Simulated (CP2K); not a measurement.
# B3LYP/6-31G(d) (spherical functions) run of AlSi2H5O (SMILES [SiH3][Al]1[O][SiH2]1)

Aim: the energy change on altering one bond length of AlSi2H5O at B3LYP/6-31G* (spherical functions), from 2 runs. 

The results are computed with CP2K 2026.2.

3 further runs of the same task are left out: 3 set aside as unsound or not needed. Runs told in other sessions of the task aren't counted.

### 1 The structure to begin with

The species is AlSi2H5O (9 atoms), meant as a singlet with charge 0. As SMILES, `[SiH3][Al]1[O][SiH2]1`. The shape is that of a PBE0-D4/def2-TZVP optimisation.

Bond lengths: Si1–Al2 2.450 Å, Al2–O3 1.745 Å, Al2–Si4 2.280 Å, O3–Si4 1.688 Å, Si1–H5 1.488 Å, Si1–H6 1.489 Å, Si1–H7 1.487 Å, Si4–H8 1.490 Å, Si4–H9 1.490 Å. Some angles: Si1–Al2–O3 129.7°, Si1–Al2–Si4 177.0°, O3–Al2–Si4 47.3°, Al2–O3–Si4 83.2°, Al2–Si4–O3 49.5°, Al2–Si1–H5 109.6°, Al2–Si1–H6 109.4°, Al2–Si1–H7 111.5°, Al2–Si4–H8 126.2°, Al2–Si4–H9 126.3°.

### 2 The energy at B3LYP/6-31G(d) (spherical functions)

molecule.xyz

```xyz
9

Si    -0.652900     1.717100    -1.334700
Al    -0.124900    -0.148900     0.162800
O      1.392700    -0.965300     0.434300
Si     0.478600    -1.877700     1.520900
H     -1.763800     1.326700    -2.244900
H     -1.100100     2.886400    -0.529300
H      0.526500     2.112800    -2.150200
H      0.403300    -3.327600     1.187000
H      0.929000    -1.770000     2.936900
```

molecule.inp

```
&GLOBAL
 PROJECT_NAME molecule
 RUN_TYPE ENERGY
 PRINT_LEVEL MEDIUM
&END GLOBAL

&FORCE_EVAL
 METHOD QS
 &DFT
  BASIS_SET_FILE_NAME ./6_31gs.basis
  POTENTIAL_FILE_NAME POTENTIAL
  &QS
   METHOD GAPW
   EPS_DEFAULT 1.0E-10
  &END QS
  &MGRID
   CUTOFF 280
   REL_CUTOFF 50
   NGRIDS 4
  &END MGRID
  # cluster boundary conditions
  &POISSON
   PERIODIC NONE
   POISSON_SOLVER MULTIPOLE
  &END POISSON
  &SCF
   SCF_GUESS ATOMIC
   EPS_SCF 1.0E-07
   MAX_SCF 80
   ADDED_MOS 3
   &DIAGONALIZATION
    ALGORITHM STANDARD
   &END DIAGONALIZATION
   &MIXING
    METHOD DIRECT_P_MIXING
    ALPHA 0.4
   &END MIXING
  &END SCF
  # exchange and correlation
  &XC
   &XC_FUNCTIONAL
    &HYB_GGA_XC_B3LYP
    &END HYB_GGA_XC_B3LYP
   &END XC_FUNCTIONAL
   &HF
    FRACTION 0.2
    &SCREENING
     EPS_SCHWARZ 1.0E-10
    &END SCREENING
    &MEMORY
     MAX_MEMORY 1050
    &END MEMORY
   &END HF
  &END XC
  &PRINT
   &MOMENTS
    PERIODIC F
    REFERENCE COM
    MAX_MOMENT 1
   &END MOMENTS
   &MO ON
    ENERGIES T
    OCCUPATION_NUMBERS T
    NDIGITS 6
    &EACH
     QS_SCF 0
    &END EACH
    ADD_LAST NUMERIC
   &END MO
   &LOWDIN ON
   &END LOWDIN
   &HIRSHFELD OFF
   &END HIRSHFELD
  &END PRINT
 &END DFT
 # atoms, cell and kinds
 &SUBSYS
  &CELL
   ABC 10.2 13.2 12.2
   PERIODIC NONE
  &END CELL
  &TOPOLOGY
   COORD_FILE_NAME molecule.xyz
   COORD_FILE_FORMAT XYZ
   &CENTER_COORDINATES
   &END CENTER_COORDINATES
  &END TOPOLOGY
  &KIND Si
   BASIS_SET 6-31Gs
   POTENTIAL ALL
   LEBEDEV_GRID 194
   RADIAL_GRID 100
  &END KIND
  &KIND Al
   BASIS_SET 6-31Gs
   POTENTIAL ALL
   LEBEDEV_GRID 194
   RADIAL_GRID 100
  &END KIND
  &KIND O
   BASIS_SET 6-31Gs
   POTENTIAL ALL
   LEBEDEV_GRID 194
   RADIAL_GRID 100
  &END KIND
  &KIND H
   BASIS_SET 6-31Gs
   POTENTIAL ALL
   LEBEDEV_GRID 194
   RADIAL_GRID 100
  &END KIND
 &END SUBSYS
&END FORCE_EVAL
```

The run is started by

```bash
OMP_NUM_THREADS=1 cp2k.psmp -i molecule.inp > molecule.out 2>&1
```

What it wrote:

```text
CP2K| version string:                                       CP2K version 2026.2
[...]
 GLOBAL| Method name                                                        CP2K
[...]
 GLOBAL| Run type                                                         ENERGY
[...]
 DFT| Spin restricted Kohn-Sham (RKS) calculation                            RKS
 DFT| Multiplicity                                                             1
[...]
 DFT| Charge                                                                   0
[...]
 FUNCTIONAL| HYB_GGA_XC_B3LYP:
[...]
 QS| Method:                                                                GAPW
[...]
 QS| Density cutoff [a.u.]:                                                140.0
[...]
 QS| Relative density cutoff [a.u.]:                                        25.0
[...]
                             - Atoms:                                          9
[...]
                             - Spherical basis functions:                     78
[...]
 Number of electrons:                                                         54
[...]
     1 P_Mix/Diag. 0.40E+00    6.1     0.38371609      -900.0112095710 -9.00E+02
[...]
    18 DIIS/Diag.  0.55E-07    3.1     0.00000007      -899.6668314646  7.96E-13
  *** SCF run converged in    18 steps ***
[...]
  Overlap energy of the core charge distribution:               0.00000015964684
  Self energy of the core charge distribution:               -437.22557075563816
  Core Hamiltonian energy:                                   -460.59043445975669
  Hartree energy:                                             120.25070480848551
  Exchange-correlation energy:                                -17.50836823391780
  Hartree-Fock Exchange energy:                               -13.77982477679585
[...]
                     Mulliken Population Analysis
 #  Atom  Element  Kind  Atomic population                           Net charge
       1     Si       1         13.932871                              0.067129
       2     Al       2         12.574010                              0.425990
       3     O        3          8.627305                             -0.627305
       4     Si       1         13.560586                              0.439414
       5     H        4          1.048397                             -0.048397
       6     H        4          1.049419                             -0.049419
       7     H        4          1.039699                             -0.039699
       8     H        4          1.084517                             -0.084517
       9     H        4          1.083196                             -0.083196
 # Total charge                             54.000000                  0.000000
[...]
  Dipole moment [Debye]
    X= -0.1607601E+01 Y=  0.9701785E+00 Z= -0.3928192E+00  Total=      1.9183159
 ENERGY| Total FORCE_EVAL ( QS ) energy [hartree]           -899.666831464602410
[...]
```

Wall time 45 s (1 thread of Intel Xeon 6975P-C (Granite Rapids), shared host); peak memory 0.88 GiB.

### 3 The distorted shape

molecule.inp

```
&GLOBAL
    PROJECT_NAME molecule
    RUN_TYPE ENERGY
    PRINT_LEVEL MEDIUM
&END GLOBAL

&FORCE_EVAL
    METHOD Quickstep
    &DFT
        BASIS_SET_FILE_NAME ./6_31gs.basis
        POTENTIAL_FILE_NAME POTENTIAL
        CHARGE 0
        MULTIPLICITY 1
        &QS
            METHOD GAPW
            EPS_DEFAULT 1.0E-10
        &END QS
        &MGRID
            CUTOFF 280
            REL_CUTOFF 50
            NGRIDS 4
        &END MGRID
        &POISSON
            PERIODIC NONE
            POISSON_SOLVER MULTIPOLE
        &END POISSON
        &SCF
            SCF_GUESS ATOMIC
            EPS_SCF 1.0E-06
            MAX_SCF 50
            &OT ON
                MINIMIZER DIIS
                PRECONDITIONER FULL_ALL
            &END OT
            &OUTER_SCF
                EPS_SCF 1.0E-06
                MAX_SCF 10
            &END OUTER_SCF
        &END SCF
        &XC
            &XC_FUNCTIONAL
                &HYB_GGA_XC_B3LYP
                &END HYB_GGA_XC_B3LYP
            &END XC_FUNCTIONAL
            &HF
                FRACTION 0.2
                &SCREENING
                    EPS_SCHWARZ 1.0E-10
                    SCREEN_ON_INITIAL_P F
                &END SCREENING
                &INTERACTION_POTENTIAL
                    POTENTIAL_TYPE COULOMB
                &END INTERACTION_POTENTIAL
                &MEMORY
                    MAX_MEMORY 1050
                &END MEMORY
            &END HF
        &END XC
        &PRINT
            &MOMENTS
                PERIODIC F
                REFERENCE COM
                MAX_MOMENT 1
            &END MOMENTS
            &MO_CUBES
                NLUMO 1
                NHOMO -1
                WRITE_CUBE F
            &END MO_CUBES
            &LOWDIN ON
            &END LOWDIN
            &HIRSHFELD OFF
            &END HIRSHFELD
        &END PRINT
    &END DFT
    &SUBSYS
        &CELL
            ABC [angstrom] 10.2 15 12.2
            PERIODIC NONE
        &END CELL
        &COORD
            Si    -0.562538     3.457018    -0.934011
            Al    -0.034538     1.591018     0.563489
            O      1.483062     0.774618     0.834989
            Si     0.568962    -0.137782     1.921589
            H     -1.673438     3.066618    -1.844211
            H     -1.009738     4.626318    -0.128611
            H      0.616862     3.852718    -1.749511
            H      0.403300    -3.327600     1.187000
            H      1.019362    -0.030082     3.337589
        &END COORD
        &TOPOLOGY
            &CENTER_COORDINATES
            &END CENTER_COORDINATES
        &END TOPOLOGY
        &KIND Si
            BASIS_SET 6-31Gs
            POTENTIAL ALL
            LEBEDEV_GRID 194
            RADIAL_GRID 100
        &END KIND
        &KIND Al
            BASIS_SET 6-31Gs
            POTENTIAL ALL
            LEBEDEV_GRID 194
            RADIAL_GRID 100
        &END KIND
        &KIND O
            BASIS_SET 6-31Gs
            POTENTIAL ALL
            LEBEDEV_GRID 194
            RADIAL_GRID 100
        &END KIND
        &KIND H
            BASIS_SET 6-31Gs
            POTENTIAL ALL
            LEBEDEV_GRID 194
            RADIAL_GRID 100
        &END KIND
    &END SUBSYS
&END FORCE_EVAL
```

The run is started by

```bash
OMP_NUM_THREADS=1 cp2k.psmp molecule.inp > molecule.out
```

What it wrote, shortened:

```text
CP2K| version string:                                       CP2K version 2026.2
[...]
 GLOBAL| Method name                                                        CP2K
[...]
 GLOBAL| Run type                                                         ENERGY
[...]
 DFT| Spin restricted Kohn-Sham (RKS) calculation                            RKS
 DFT| Multiplicity                                                             1
[...]
 DFT| Charge                                                                   0
[...]
 FUNCTIONAL| HYB_GGA_XC_B3LYP:
[...]
 QS| Method:                                                                GAPW
[...]
 QS| Density cutoff [a.u.]:                                                140.0
[...]
 QS| Relative density cutoff [a.u.]:                                        25.0
[...]
                             - Atoms:                                          9
[...]
                             - Spherical basis functions:                     78
[...]
 Number of electrons:                                                         54
[...]
     1 OT DIIS     0.15E+00    6.9     0.42903236      -853.1765729576 -8.53E+02
[...]
     9 OT DIIS     0.15E+00    2.5     0.00000052      -899.5176842515 -1.88E-09
  *** SCF run converged in     9 steps ***
[...]
  Overlap energy of the core charge distribution:               0.00000013120235
  Self energy of the core charge distribution:               -437.22557075563816
  Core Hamiltonian energy:                                   -460.80487671198796
  Hartree energy:                                             120.49538297935172
  Exchange-correlation energy:                                -17.39722229465184
  Hartree-Fock Exchange energy:                               -13.73661715979387
[...]
                     Mulliken Population Analysis
 #  Atom  Element  Kind  Atomic population                           Net charge
       1     Si       1         13.917247                              0.082753
       2     Al       2         12.526301                              0.473699
       3     O        3          8.598015                             -0.598015
       4     Si       1         13.615197                              0.384803
[...]
  Dipole moment [Debye]
    X= -0.1621567E+01 Y=  0.4744357E+01 Z= -0.4222352E+00  Total=      5.0315687
[...]
 HOMO - LUMO gap [eV] :    2.095045
 ENERGY| Total FORCE_EVAL ( QS ) energy [hartree]           -899.517684251501919
[...]
```

Wall time 2.6 min (1 thread of Intel Xeon 6975P-C (Granite Rapids), shared host); peak memory 0.98 GiB.

### 4 Outcome

Level: B3LYP/6-31G* (spherical functions).

| quantity | value |
| --- | --- |
| first shape: total energy | -899.66683 Eh |
| first shape: dipole moment | 1.92 D |
| first shape: HOMO energy | -5.84 eV |
| first shape: LUMO energy | -1.73 eV |
| first shape: HOMO–LUMO gap | 4.11 eV |
| distorted shape: total energy | -899.51768 Eh |
| distorted shape: dipole moment | 5.03 D |
| distorted shape: HOMO energy | -5.45 eV |
| distorted shape: LUMO energy | -3.36 eV |
| distorted shape: HOMO–LUMO gap | 2.10 eV |
| energy change with the Si4–H8 bond stretched from 1.490 to 3.277 Å | 4.059 eV |

What this shows: With the Si4–H8 bond stretched from 1.490 to 3.277 Å the energy rises by 4.06 eV (94 kcal/mol). The first shape isn't relaxed at this level, so the change isn't measured from a minimum. A restricted reference can't describe the breaking bond well at this length.
